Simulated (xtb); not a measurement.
# GFN1-xTB run of CH4BF2O− (SMILES [BH3-]OC(F)F)

What is the vertical singlet–triplet gap of CH4BF2O− at GFN1-xTB? 

Program for the calculation: xtb 6.7.1.

1 further run of the same task is left out (set aside as unsound or not needed).

### Step 1. The system as given

CH4BF2O− has 9 atoms, charge -1, and is taken as a singlet. SMILES: `[BH3-]OC(F)F`. The shape is that of a GFN2-xTB optimisation. This is one conformer, not always the lowest.

Bond lengths: B1–O2 1.577 Å, O2–C3 1.264 Å, C3–F4 1.420 Å, C3–F5 1.408 Å, B1–H6 1.214 Å, B1–H7 1.197 Å, B1–H8 1.208 Å, C3–H9 1.111 Å. Some angles: B1–O2–C3 115.7°, O2–C3–F4 114.6°, O2–C3–F5 112.6°, F4–C3–F5 99.5°, O2–B1–H6 107.7°, O2–B1–H7 105.0°, O2–B1–H8 108.5°, O2–C3–H9 118.9°, F4–C3–H9 104.0°, F5–C3–H9 105.1°.

### Step 2. Energy and gradient at GFN1-xTB

File input.inp:

```
$chrg -1
$spin 0
$end
```

File start.xyz:

```xyz
9

B     -1.01102    -0.27960    -0.77039
O      0.52664    -0.39454    -0.44042
C      0.91267     0.21604     0.59659
F      1.19608    -0.62415     1.70622
F      2.17563     0.81726     0.43195
H     -1.31974     0.89157    -0.68368
H     -1.12073    -0.69294    -1.88815
H     -1.62606    -0.94735     0.02729
H      0.26652     1.01371     1.02059
```

Command:

```sh
$ xtb --input input.inp --gfn1 --grad --json --parallel 1 -- start.xyz | tee start.out
```

Standard output:

```text
* xtb version 6.7.1
[...]
[WARNING] Please study the warnings concerning your input carefully
-1- prog_main_parseArguments: The use of '--gfn1' is discouraged, please use '--gfn 1' next time
########################################################################
[...]
          :  # basis functions                  28          :
[...]
          :  # electrons                        32          :
[...]
          :  Hamiltonian                  GFN1-xTB          :
[...]
          :  net charge                         -1          :
          :  unpaired electrons                  0          :
[...]
   *** convergence criteria satisfied after 11 iterations ***
[...]
         ::                     SUMMARY                     ::
         :::::::::::::::::::::::::::::::::::::::::::::::::::::
         :: total energy             -20.903939668946 Eh    ::
         :: gradient norm              0.026675595615 Eh/a0 ::
         :: HOMO-LUMO gap              7.769432278698 eV    ::
         ::.................................................::
         :: SCC energy               -20.986069082161 Eh    ::
         :: -> electrostatic           0.197066668562 Eh    ::
         :: repulsion energy           0.084018541001 Eh    ::
         :: dispersion energy         -0.001889127786 Eh    ::
         :: halogen bond corr.         0.000000000000 Eh    ::
         :: add. restraining           0.000000000000 Eh    ::
         :: total charge              -1.000000000000 e     ::
         :::::::::::::::::::::::::::::::::::::::::::::::::::::
[...]
        16        2.0000           -0.2124049              -5.7798 (HOMO)
        17                          0.0731165               1.9896 (LUMO)
[...]
     #   Z sym  total        # sym  WBO       # sym  WBO       # sym  WBO
 ---------------------------------------------------------------------------
     1   5 B    3.537 --     7 H    0.957     8 H    0.953     6 H    0.939
                             2 O    0.650
     2   8 O    2.064 --     3 C    1.240     1 B    0.650
     3   6 C    3.802 --     2 O    1.240     9 H    0.937     5 F    0.813
                             4 F    0.795
     4   9 F    0.932 --     3 C    0.795
     5   9 F    0.940 --     3 C    0.813
     6   1 H    0.973 --     1 B    0.939
     7   1 H    0.988 --     1 B    0.957
     8   1 H    0.980 --     1 B    0.953
     9   1 H    1.047 --     3 C    0.937
 ---------------------------------------------------------------------------
[...]
          | TOTAL ENERGY              -20.903939668946 Eh   |
          | GRADIENT NORM               0.026675595615 Eh/α |
          | HOMO-LUMO GAP               7.769432278698 eV   |
           -------------------------------------------------
[...]
```

Standard error:

```text
normal termination of xtb
```

Wall time 0.052 s (1 thread of AMD EPYC 7R13 (Zen 3), shared host).

### Step 3. The triplet

File mol.xyz:

```xyz
9

B     -1.01102    -0.27960    -0.77039
O      0.52664    -0.39454    -0.44042
C      0.91267     0.21604     0.59659
F      1.19608    -0.62415     1.70622
F      2.17563     0.81726     0.43195
H     -1.31974     0.89157    -0.68368
H     -1.12073    -0.69294    -1.88815
H     -1.62606    -0.94735     0.02729
H      0.26652     1.01371     1.02059
```

Command:

```sh
$ xtb mol.xyz --gfn 1 --grad -c -1 -u 2 | tee out.txt
```

Standard output:

```text
* xtb version 6.7.1
[...]
          :  # basis functions                  28          :
[...]
          :  # electrons                        32          :
[...]
          :  Hamiltonian                  GFN1-xTB          :
[...]
          :  net charge                         -1          :
          :  unpaired electrons                  2          :
[...]
   *** convergence criteria satisfied after 22 iterations ***
[...]
         ::                     SUMMARY                     ::
         :::::::::::::::::::::::::::::::::::::::::::::::::::::
         :: total energy             -20.568681732159 Eh    ::
         :: gradient norm              0.102016926428 Eh/a0 ::
         :: HOMO-LUMO gap              0.224383914477 eV    ::
         ::.................................................::
         :: SCC energy               -20.650811145374 Eh    ::
         :: -> electrostatic           0.184842207067 Eh    ::
         :: repulsion energy           0.084018541001 Eh    ::
         :: dispersion energy         -0.001889127786 Eh    ::
         :: halogen bond corr.         0.000000000000 Eh    ::
         :: add. restraining           0.000000000000 Eh    ::
         :: total charge              -1.000000000000 e     ::
         :::::::::::::::::::::::::::::::::::::::::::::::::::::
[...]
        17        0.9871            0.1081225               2.9422 (HOMO)
        18        0.0129            0.1163685               3.1665 (LUMO)
[...]
     #   Z sym  total        # sym  WBO       # sym  WBO       # sym  WBO
 ---------------------------------------------------------------------------
     1   5 B    3.276 --     7 H    0.923     2 O    0.790     6 H    0.742
                             8 H    0.727
     2   8 O    2.170 --     3 C    1.164     1 B    0.790
     3   6 C    3.754 --     2 O    1.164     9 H    0.937     4 F    0.780
                             5 F    0.769
     4   9 F    0.922 --     3 C    0.780
     5   9 F    0.925 --     3 C    0.769
     6   1 H    1.275 --     1 B    0.742     8 H    0.242     9 H    0.132
     7   1 H    1.057 --     1 B    0.923
     8   1 H    1.222 --     1 B    0.727     6 H    0.242     9 H    0.102
     9   1 H    1.329 --     3 C    0.937     6 H    0.132     8 H    0.102
 ---------------------------------------------------------------------------
[...]
          | TOTAL ENERGY              -20.568681732159 Eh   |
          | GRADIENT NORM               0.102016926428 Eh/α |
          | HOMO-LUMO GAP               0.224383914477 eV   |
           -------------------------------------------------
[...]
```

Standard error:

```text
normal termination of xtb
```

Wall time 0.043 s (1 thread of AMD EPYC 7R13 (Zen 3), shared host).

### Step 4. Results

At GFN1-xTB:

| quantity | value |
| --- | --- |
| singlet: total energy | -20.90394 Eh |
| singlet: HOMO energy | -5.78 eV |
| singlet: LUMO energy | 1.99 eV |
| singlet: HOMO–LUMO gap | 7.77 eV |
| singlet: dispersion energy | -4.96 kJ/mol |
| singlet: largest force on an atom | 1.095 eV/Å |
| triplet: total energy | -20.56868 Eh |
| triplet: HOMO energy (partly filled) | 2.94 eV |
| triplet: LUMO energy | 3.17 eV |
| triplet: dispersion energy | -4.96 kJ/mol |
| triplet: largest force on an atom | 2.959 eV/Å |
| vertical energy of the triplet above the singlet | 9.123 eV |

What this shows: The method runs without spin polarisation, so open shells lack the exchange term that lowers high spin: such gaps come out too high and can have the wrong sign. The largest force (singlet) is 1.09 eV/Å: the shape isn't a stationary point for this species at this level. At this shape the triplet lies 9.12 eV (880 kJ/mol) above the singlet. For an anion a state so high probably lies above electron detachment. The HOMO (triplet) lies at positive energy, 2.94 eV: the electron is unbound at this level or held by a compact basis; values depend on the basis.
